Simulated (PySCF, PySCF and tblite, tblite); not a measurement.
**C6H10N2: conformers and averaged spectra**

Aim: find the conformers of C6H10N2 (`CCn1cnc(C)c1`), weigh them, and average their properties.

Programs: PySCF 2.14.0 with density-fitted response routines of our own, and tblite 0.8.0. All values are computed, except where a source is named. Atoms count from 0 throughout.

## Step 1: The starting structure

18 atoms, charge 0, multiplicity 1; geometry from: MMFF94s geometry.

Bonds of the start (Å): C0–C1 1.50, C0–H10 1.09, C0–H8 1.10, C0–H9 1.09, C1–H11 1.10, C1–H12 1.12, C1–N2 1.46, C3–H13 1.08, C3–N4 1.31, C5–C6 1.48, C5–C7 1.37, C6–H14 1.09, C6–H15 1.11, C6–H16 1.10, C7–H17 1.07, N2–C3 1.36, N2–C7 1.37, N4–C5 1.37.

## Step 2: GFN2-xTB relaxation, conformer 1

Job settings and geometry (Å):

```
{"job": {"xc": "GFN2-xTB", "basis": "xTB", "kind": "relax"}, "charge": 0, "multiplicity": 1}
C     -2.625300     0.577500    -0.214300
C     -1.797900    -0.530200     0.372400
N     -0.396700    -0.454200    -0.018100
C      0.145200    -1.040200    -1.125300
N      1.430500    -0.793800    -1.195800
C      1.719200    -0.001600    -0.119000
C      3.103400     0.486300     0.106800
C      0.594300     0.223700     0.638200
H     -3.669600     0.483700     0.113100
H     -2.618000     0.547600    -1.303500
H     -2.268000     1.561300     0.097200
H     -2.177800    -1.516400     0.071400
H     -1.830200    -0.496700     1.486700
H     -0.419600    -1.650100    -1.815400
H      3.437400     1.089100    -0.739800
H      3.160400     1.106500     1.021300
H      3.787700    -0.358900     0.236800
H      0.416300     0.772700     1.543200
```

Started as:

```sh
> OMP_NUM_THREADS=1 python ens_run.py task.json out
```

This one command runs the whole study; its stages follow in the order run.

Standard output:

```text
step      E/eV     max force
  0    -647.77153    1.232
  1    -647.82267    0.474
  2    -647.83212    0.320
  3    -647.83761    0.129
  4    -647.83901    0.063
  5    -647.83946    0.051
  6    -647.83982    0.045
  7    -647.84017    0.041
  8    -647.84039    0.031
  9    -647.84039    0.031
 10    -647.84049    0.024
 11    -647.84064    0.021
 12    -647.84071    0.025
 13    -647.84086    0.028
 14    -647.84100    0.027
 15    -647.84117    0.033
 16    -647.84134    0.033
 17    -647.84151    0.028
 18    -647.84166    0.021
 19    -647.84179    0.027
 20    -647.84188    0.025
 21    -647.84197    0.034
 22    -647.84208    0.028
 23    -647.84221    0.034
 24    -647.84234    0.026
 25    -647.84244    0.025
 26    -647.84250    0.021
 27    -647.84255    0.017
 28    -647.84260    0.017
 29    -647.84266    0.026
 30    -647.84275    0.037
 31    -647.84287    0.037
 32    -647.84300    0.027
 33    -647.84311    0.027
 34    -647.84320    0.019
 35    -647.84326    0.019
 36    -647.84330    0.015
 37    -647.84334    0.014
 38    -647.84337    0.013
 39    -647.84339    0.013
 40    -647.84342    0.013
 41    -647.84344    0.015
 42    -647.84348    0.014
 43    -647.84351    0.012
 44    -647.84353    0.011
 45    -647.84354    0.009
 46    -647.84355    0.006
 47    -647.84356    0.007
 48    -647.84356    0.007
 49    -647.84357    0.005
 50    -647.84357    0.006
 51    -647.84358    0.007
 52    -647.84358    0.008
 53    -647.84359    0.006
 54    -647.84360    0.006
 55    -647.84360    0.007
 56    -647.84362    0.008
 57    -647.84363    0.008
 58    -647.84364    0.007
 59    -647.84365    0.008
 60    -647.84366    0.009
 61    -647.84368    0.009
 62    -647.84369    0.009
 63    -647.84370    0.008
 64    -647.84372    0.010
 65    -647.84373    0.010
 66    -647.84375    0.010
 67    -647.84377    0.011
 68    -647.84379    0.013
 69    -647.84382    0.018
 70    -647.84387    0.019
 71    -647.84392    0.016
 72    -647.84396    0.015
 73    -647.84399    0.015
 74    -647.84403    0.015
 75    -647.84407    0.014
 76    -647.84410    0.012
 77    -647.84412    0.010
 78    -647.84414    0.011
 79    -647.84417    0.012
 80    -647.84419    0.010
 81    -647.84420    0.009
 82    -647.84421    0.010
 83    -647.84423    0.010
 84    -647.84424    0.011
 85    -647.84425    0.012
 86    -647.84426    0.010
 87    -647.84426    0.005
 88    -647.84427    0.003
```

Relaxing gained 0.073 eV and moved the atoms by 0.08 Å on average (rms).

## Step 3: Shieldings, conformer 1: CAM-B3LYP/pcSseg-1 in benzene

Job settings and geometry (Å):

```
{"job": {"xc": "CAM-B3LYP", "basis": "pcSseg-1", "solvent": "benzene", "kind": "nmr", "pop": true}, "charge": 0, "multiplicity": 1}
C     -2.576173     0.627157    -0.190428
C     -1.807817    -0.568713     0.370221
N     -0.421527    -0.527170    -0.008553
C      0.156486    -1.113566    -1.081362
N      1.424413    -0.829112    -1.179094
C      1.707006    -0.007717    -0.126949
C      3.073998     0.532610     0.101785
C      0.569475     0.191503     0.606084
H     -3.618093     0.577495     0.114273
H     -2.527537     0.630936    -1.276868
H     -2.147636     1.556856     0.176632
H     -2.238329    -1.500279    -0.007887
H     -1.872455    -0.573662     1.462654
H     -0.382042    -1.746498    -1.758981
H      3.387854     1.131042    -0.751767
H      3.090682     1.148761     0.997265
H      3.784440    -0.284379     0.213971
H      0.388496     0.761053     1.494942
```

Standard output:

```text
coarse grid: 14840 points
cycle   1  E = -343.8283860598  dE =  1.604e+00  |g| = 4.533e-01  |ddm| = 3.777e+00
cycle   2  E = -343.8162873320  dE =  1.210e-02  |g| = 5.590e-01  |ddm| = 8.831e-01
cycle   3  E = -343.8810645892  dE = -6.478e-02  |g| = 7.566e-02  |ddm| = 4.473e-01
cycle   4  E = -343.8820793982  dE = -1.015e-03  |g| = 3.625e-02  |ddm| = 7.260e-02
cycle   5  E = -343.8823626416  dE = -2.832e-04  |g| = 7.583e-03  |ddm| = 3.206e-02
cycle   6  E = -343.8823738829  dE = -1.124e-05  |g| = 2.513e-03  |ddm| = 7.372e-03
cycle   7  E = -343.8823754539  dE = -1.571e-06  |g| = 5.841e-04  |ddm| = 2.350e-03
final grid: 142952 points
cycle   8  E = -343.9472550764  dE = -3.730e-05  |g| = 4.251e-03  |ddm| = 1.905e-02
cycle   9  E = -343.9472566169  dE = -1.540e-06  |g| = 3.575e-03  |ddm| = 6.589e-03
cycle  10  E = -343.9472595404  dE = -2.923e-06  |g| = 4.279e-04  |ddm| = 2.594e-03
cycle  11  E = -343.9472595713  dE = -3.082e-08  |g| = 2.330e-04  |ddm| = 3.840e-04
cycle  12  E = -343.9472595814  dE = -1.017e-08  |g| = 5.860e-05  |ddm| = 1.842e-04
cycle  13  E = -343.9472595822  dE = -7.617e-10  |g| = 1.686e-05  |ddm| = 5.433e-05
converged SCF energy = -343.9472595822

GIAO shielding tensors (ppm)
atom      isotropic    diamagn.    paramagn.     s11        s22        s33       span
  0 C      162.862     246.313     -83.451    146.110    156.752    185.724     39.615
  1 C      140.880     243.159    -102.279    118.467    133.779    170.394     51.927
  2 N       61.129     334.577    -273.448    -40.673     60.168    163.892    204.565
  3 C       41.342     253.906    -212.564    -30.822     52.761    102.086    132.908
  4 N      -39.877     338.336    -378.213   -234.745   -110.031    225.145    459.890
  5 C       36.231     264.452    -228.221    -41.228     27.901    122.021    163.248
  6 C      169.115     244.325     -75.210    158.773    160.679    187.893     29.121
  7 C       62.196     255.956    -193.759    -16.000     77.505    125.083    141.083
  8 H       30.509      27.521       2.988     26.711     26.907     37.907     11.196
  9 H       30.412      30.271       0.141     26.297     29.504     35.435      9.138
 10 H       30.233      30.973      -0.740     25.728     29.907     35.066      9.339
 11 H       27.808      29.761      -1.953     23.034     27.639     32.750      9.716
 12 H       27.823      30.328      -2.505     23.130     27.430     32.908      9.778
 13 H       24.552      32.644      -8.091     20.758     25.287     27.613      6.854
 14 H       29.283      27.962       1.321     25.117     27.271     35.463     10.346
 15 H       29.714      29.289       0.425     24.752     29.315     35.073     10.320
 16 H       29.290      27.157       2.133     25.005     27.302     35.564     10.558
 17 H       25.059      35.629     -10.570     22.205     24.569     28.404      6.199
```

Run time: 54 s. Hardware: 1 thread of Arm Neoverse N1, shared host; peak memory 1.1 GiB.

This run: HOMO -7.56 eV, LUMO 1.93 eV; dipole 4.45 D.

## Step 4: Couplings, conformer 1: B3LYP/6-31G*+pcJ-1

Changed since step 3:

```diff
@@ -1,2 +1,2 @@
-{"job": {"xc": "CAM-B3LYP", "basis": "pcSseg-1", "solvent": "benzene", "kind": "nmr", "pop": true}, "charge": 0, "multiplicity": 1}
+{"job": {"xc": "B3LYP", "basis": {"default": "6-31G*", "H": "pcJ-1"}, "nuclei": ["H", "F", "P", "Si", "B"], "kind": "j"}, "charge": 0, "multiplicity": 1}
 C     -2.576173     0.627157    -0.190428
```

Standard output:

```text
coarse grid: 14840 points
cycle   1  E = -344.1572085497  dE =  1.294e+00  |g| = 5.378e-01  |ddm| = 3.898e+00
cycle   2  E = -344.0605366221  dE =  9.667e-02  |g| = 8.444e-01  |ddm| = 1.418e+00
cycle   3  E = -344.2274178999  dE = -1.669e-01  |g| = 1.895e-01  |ddm| = 9.391e-01
cycle   4  E = -344.2355953322  dE = -8.177e-03  |g| = 4.246e-02  |ddm| = 1.942e-01
cycle   5  E = -344.2359613792  dE = -3.660e-04  |g| = 1.802e-02  |ddm| = 5.329e-02
cycle   6  E = -344.2360354285  dE = -7.405e-05  |g| = 4.409e-03  |ddm| = 1.873e-02
cycle   7  E = -344.2360398784  dE = -4.450e-06  |g| = 1.077e-03  |ddm| = 4.535e-03
final grid: 142952 points
cycle   8  E = -344.1736586635  dE = -4.384e-05  |g| = 7.417e-03  |ddm| = 2.420e-02
cycle   9  E = -344.1736537654  dE =  4.898e-06  |g| = 8.760e-03  |ddm| = 1.492e-02
cycle  10  E = -344.1736728972  dE = -1.913e-05  |g| = 1.070e-03  |ddm| = 8.097e-03
cycle  11  E = -344.1736731478  dE = -2.505e-07  |g| = 2.483e-04  |ddm| = 1.055e-03
cycle  12  E = -344.1736731581  dE = -1.035e-08  |g| = 1.234e-04  |ddm| = 2.786e-04
cycle  13  E = -344.1736731615  dE = -3.345e-09  |g| = 3.741e-05  |ddm| = 1.320e-04
cycle  14  E = -344.1736731618  dE = -2.993e-10  |g| = 1.317e-05  |ddm| = 4.675e-05
converged SCF energy = -344.1736731618

Indirect spin-spin couplings (Hz)
  i      j    bonds     total        FC       PSO       DSO        SD
  8 H    9 H    2    -14.045   -13.505     2.170    -2.710         -
  8 H   10 H    2    -14.151   -13.621     2.166    -2.696         -
  8 H   11 H    3      2.632     2.727     0.363    -0.459         -
  8 H   12 H    3      2.672     2.750     0.346    -0.424         -
  8 H   13 H    5     -0.283    -0.057     0.566    -0.793         -
  8 H   14 H    7     -0.187     0.028     0.470    -0.685         -
  8 H   15 H    7     -0.184     0.000     0.425    -0.609         -
  8 H   16 H    7     -0.271    -0.026     0.560    -0.805         -
  8 H   17 H    5     -0.267    -0.059     0.524    -0.732         -
  9 H   10 H    2    -13.683   -13.209     2.030    -2.504         -
  9 H   11 H    3      4.837     4.901     0.310    -0.374         -
  9 H   12 H    3     14.136    15.040     1.900    -2.804         -
  9 H   13 H    5      0.285     0.045    -0.518     0.758         -
  9 H   15 H    7     -0.166     0.002     0.354    -0.522         -
  9 H   16 H    7     -0.222     0.003     0.488    -0.714         -
  9 H   17 H    5     -0.257     0.016     0.609    -0.882         -
 10 H   11 H    3     14.343    15.250     1.892    -2.799         -
 10 H   12 H    3      4.595     4.669     0.326    -0.400         -
 10 H   13 H    5     -0.285     0.039     0.719    -1.043         -
 10 H   16 H    7     -0.199     0.005     0.441    -0.644         -
 10 H   17 H    5      0.433     0.037    -0.848     1.245         -
 11 H   12 H    2    -14.040   -13.662     1.713    -2.091         -
 11 H   13 H    4      0.161    -0.297    -0.968     1.427         -
 11 H   14 H    6     -0.340    -0.029     0.660    -0.971         -
 11 H   15 H    6     -0.292     0.001     0.647    -0.939         -
 11 H   17 H    4     -0.769    -0.238     1.154    -1.685         -
 12 H   13 H    4     -0.929    -0.437     1.091    -1.584         -
 12 H   16 H    6     -0.167     0.058     0.464    -0.690         -
 12 H   17 H    4      0.177    -0.230    -0.852     1.259         -
 13 H   14 H    5     -0.199     0.204     0.802    -1.205         -
 13 H   16 H    5     -0.208     0.192     0.798    -1.198         -
 13 H   17 H    4      0.875     1.719     1.567    -2.411         -
 14 H   15 H    2    -13.648   -13.139     2.196    -2.704         -
 14 H   16 H    2    -17.458   -17.069     2.182    -2.571         -
 14 H   17 H    4     -1.982    -1.601     0.787    -1.168         -
 15 H   16 H    2    -13.601   -13.087     2.196    -2.709         -
 15 H   17 H    4      0.163    -0.137    -0.682     0.981         -
 16 H   17 H    4     -1.949    -1.560     0.804    -1.192         -
```

It took 54 s on 1 thread of Arm Neoverse N1, shared host; peak memory 1.1 GiB.

In short: HOMO -5.77 eV, LUMO 0.87 eV; dipole 3.66 D.

[end of part 1 of 2]
